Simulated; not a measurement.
**RaS (zincblende): response to moved atoms and strain**

How does RaS (zincblende) push back when it is distorted? Each run changes the relaxed cell in one way. The start comes from a prototype table, not from a measured structure.

Computed with an electronic-structure code (DFT LDA, scalar-relativistic, plane waves, PAW, unless a step's input says otherwise).

## 1. The starting structure

The structure is cubic, space group F-43m (No. 216). The conventional cell has a = 7.070 Å, b = 7.070 Å, c = 7.070 Å, α = 90.00°, β = 90.00°, γ = 90.00°. Ra (site symmetry -43m) is surrounded by 4 S at 3.06 Å. S (site symmetry -43m) is surrounded by 4 Ra at 3.06 Å.

As a file:

```cif
data_structure
_symmetry_space_group_name_H-M 'P 1'
_symmetry_Int_Tables_number 1
_cell_length_a 4.9990
_cell_length_b 4.9990
_cell_length_c 4.9990
_cell_angle_alpha 60.000
_cell_angle_beta 60.000
_cell_angle_gamma 60.000
_cell_volume 88.34
loop_
_atom_site_label
_atom_site_type_symbol
_atom_site_fract_x
_atom_site_fract_y
_atom_site_fract_z
_atom_site_occupancy
Ra1 Ra 0.00000 0.00000 0.00000 1
S1 S 0.25000 0.25000 0.25000 1
```

An earlier run at LDA left this cell at 44.168 Å³/atom and -0.01 GPa (8×8×8 mesh).

The changes: atom 2 (S) moved 0.12 Å along x; strain e6 = -0.01, atoms carried along.

## 2. Atom 2 (S) moved 0.12 Å along x

File input.yaml:

```yaml
crystal:
  lattice:
    - [0.0, 3.5348430101, 3.5348430101]
    - [3.5348430101, 0.0, 3.5348430101]
    - [3.5348430101, 3.5348430101, 0.0]
  atoms:
    - { symbol: Ra, position: [0.0, 0.0, 0.0] }
    - { symbol: S, position: [0.2330261203, 0.2669738797, 0.2669738797] }
basis:
  ecutwfc: 600
  ecutrho_ratio: 5
kpoints:
  mp_grid: { grid: [8, 8, 8] }
hamiltonian:
  xc: lda
scf:
  occupations: { method: gaussian, width: 0.05 }
output:
  forces: true
  stress: true
  eigenvalues: true
```

Standard output, shortened:

```text
Warning: RAYON_NUM_THREADS=4 ignored (pool sized by the plan → 4); use --threads N
[...]
Pseudopotentials: kind: paw
Pseudopotential: Ra, paw, valence charge 20, recommended cutoff 540 eV (normal), Ra.paw
Pseudopotential: S, paw, valence charge 6, recommended cutoff 420 eV (normal), S.paw
Functional definition: SPW92
[...]
Crystal: 2 atoms, lattice volume = 88.337 Å³
Basis set: ecut = 600 eV, 2891 PW (Γ)
Bands: 17, of which v1, the nominal top of the filled ones, is band 13 counted from 1 (12 counted from 0)
Symmetry: 4 space group operations
Space group: Imm2 (ITA 44), of the structure as read, at distance tolerance 4.5e-5 Å
k-points: 95 of 512 (time reversal used)
[...]
SCF iter   1: F=—  HF=-15880.881486 eV  |F-HF|=—  |Δ(HF+E_count)|=         —  Δρ=2.27e-2  dr2=1.09e0  ethr=3.10e-3  ⟨swp⟩=7.8  Hψ=10695  notcnv=0
[...]
SCF iter   7: F=-15880.416546 eV  HF=-15880.416546 eV  |F-HF|=1.61e-8  |Δ(HF+E_count)|=   1.27e-7  Δρ=1.11e-5  dr2=6.27e-8  ethr=3.85e-10  ⟨swp⟩=6.5  Hψ=10396  notcnv=0
[...]
SCF converged after 7 iterations
Free energy (F): -15880.416546 eV
[...]
E sigma→0 (E₀):  -15880.416546 eV
Fermi energy:    5.592329 eV
[...]
--- Forces (eV/Å), atoms counted from 1 ---
  atom   1  Ra     0.46538340    -0.00000000     0.00000000
  atom   2  S     -0.46531597     0.00000000    -0.00000000
[...]
--- Stress (GPa, compression-positive) ---
        0.012559       0.000000      -0.000000
        0.000000       0.190301      -1.253842
       -0.000000      -1.253842       0.190301
  P = ⅓ Tr σ = 0.1311 GPa (1.311 kbar)
--- Band table (eV; the first three rows and the last of 95) ---
  k-point 0: bands = ["-57.2163", "-57.2132", "-57.2105", "-57.2016", "-57.2011", "-23.4022", "-5.5147", "-5.1118", "-5.0601", "-5.0411", "3.7588", "3.7694", "3.7871", "6.5263", "9.9061", "9.9175", "11.0526"]
[...]
```

Run time: 10 s. Hardware: 4 threads of an Arm CPU, shared host; peak memory 0.67 GiB.

Result: volume 44.168 Å³/atom, pressure 0.13 GPa, gap on the mesh 1.87 eV.

Forces on the atoms, as numbers:

```
atom  x (eV/Å)  y (eV/Å)  z (eV/Å)
 Ra1     0.465     0.000     0.000
  S2    -0.465     0.000     0.000
```

## 3. Strain e6 = -0.01, atoms carried along

File input.yaml:

```yaml
crystal:
  lattice:
    - [-0.0176742151, 3.5348430101, 3.5348430101]
    - [3.5348430101, -0.0176742151, 3.5348430101]
    - [3.517168795, 3.517168795, 0.0]
  atoms:
    - { symbol: Ra, position: [0.0, 0.0, 0.0] }
    - { symbol: S, position: [0.25, 0.25, 0.25] }
basis:
  ecutwfc: 600
  ecutrho_ratio: 5
kpoints:
  mp_grid: { grid: [8, 8, 8] }
hamiltonian:
  xc: lda
scf:
  occupations: { method: gaussian, width: 0.05 }
output:
  forces: true
  stress: true
  eigenvalues: true
```

Standard output, shortened:

```text
Warning: RAYON_NUM_THREADS=4 ignored (pool sized by the plan → 4); use --threads N
[...]
Pseudopotentials: kind: paw
Pseudopotential: Ra, paw, valence charge 20, recommended cutoff 540 eV (normal), Ra.paw
Pseudopotential: S, paw, valence charge 6, recommended cutoff 420 eV (normal), S.paw
Functional definition: SPW92
[...]
Crystal: 2 atoms, lattice volume = 88.334 Å³
Basis set: ecut = 600 eV, 2917 PW (Γ)
Bands: 17, of which v1, the nominal top of the filled ones, is band 13 counted from 1 (12 counted from 0)
Symmetry: 4 space group operations
Space group: Imm2 (ITA 44), of the structure as read, at distance tolerance 4.5e-5 Å
k-points: 95 of 512 (time reversal used)
[...]
SCF iter   1: F=—  HF=-15880.904426 eV  |F-HF|=—  |Δ(HF+E_count)|=         —  Δρ=2.25e-2  dr2=1.08e0  ethr=3.10e-3  ⟨swp⟩=7.8  Hψ=10668  notcnv=0
[...]
SCF iter   7: F=-15880.443910 eV  HF=-15880.443910 eV  |F-HF|=5.89e-10  |Δ(HF+E_count)|=   2.55e-8  Δρ=8.77e-6  dr2=4.59e-8  ethr=3.85e-10  ⟨swp⟩=7.5  Hψ=9890  notcnv=0
[...]
SCF converged after 7 iterations
Free energy (F): -15880.443910 eV
[...]
E sigma→0 (E₀):  -15880.443910 eV
Fermi energy:    5.582878 eV
[...]
--- Forces (eV/Å), atoms counted from 1 ---
  atom   1  Ra    -0.00000000    -0.00000000    -0.05718300
  atom   2  S      0.00000000     0.00000000     0.05711154
[...]
--- Stress (GPa, compression-positive) ---
       -0.006068       0.208428       0.000000
        0.208428      -0.006068      -0.000000
        0.000000      -0.000000      -0.005237
  P = ⅓ Tr σ = -0.0058 GPa (-0.058 kbar)
--- Band table (eV; the first three rows and the last of 95) ---
  k-point 0: bands = ["-57.2154", "-57.2154", "-57.2120", "-57.2116", "-57.2112", "-23.4041", "-5.4779", "-5.0818", "-5.0793", "-5.0779", "3.7560", "3.7658", "3.7760", "6.5321", "9.9125", "9.9133", "11.2585"]
[...]
```

Run time: 9.9 s. Hardware: 4 threads of an Arm CPU, shared host; peak memory 0.67 GiB.

In short: volume 44.167 Å³/atom, pressure -0.01 GPa, gap on the mesh 1.90 eV.

Forces on the atoms, as numbers:

```
atom  x (eV/Å)  y (eV/Å)  z (eV/Å)
 Ra1     0.000     0.000    -0.057
  S2     0.000     0.000     0.057
```

## 4. Results

| change | change of free energy (meV/atom) | largest force (eV/Å) | largest change of stress (GPa) |
| --- | --- | --- | --- |
| atom 2 (S) moved 0.12 Å along x | 13.97 | 0.465 | 1.25 |
| strain e6 = -0.01, atoms carried along | 0.29 | 0.057 | 0.21 |

Moving atom 2 by 0.12 Å meets a restoring force of 0.465 eV/Å along the move, a force constant of about 3.9 eV/Å². The strain e6 = -0.01 changes that stress component by +0.21 GPa (compression positive), a ratio of 21 GPa; that is a secant over a finite strain with the atoms carried along, not the elastic constant. Not one of these changes lowers the energy. For elements this heavy, spin–orbit coupling would shift levels and gaps; it isn't included here.
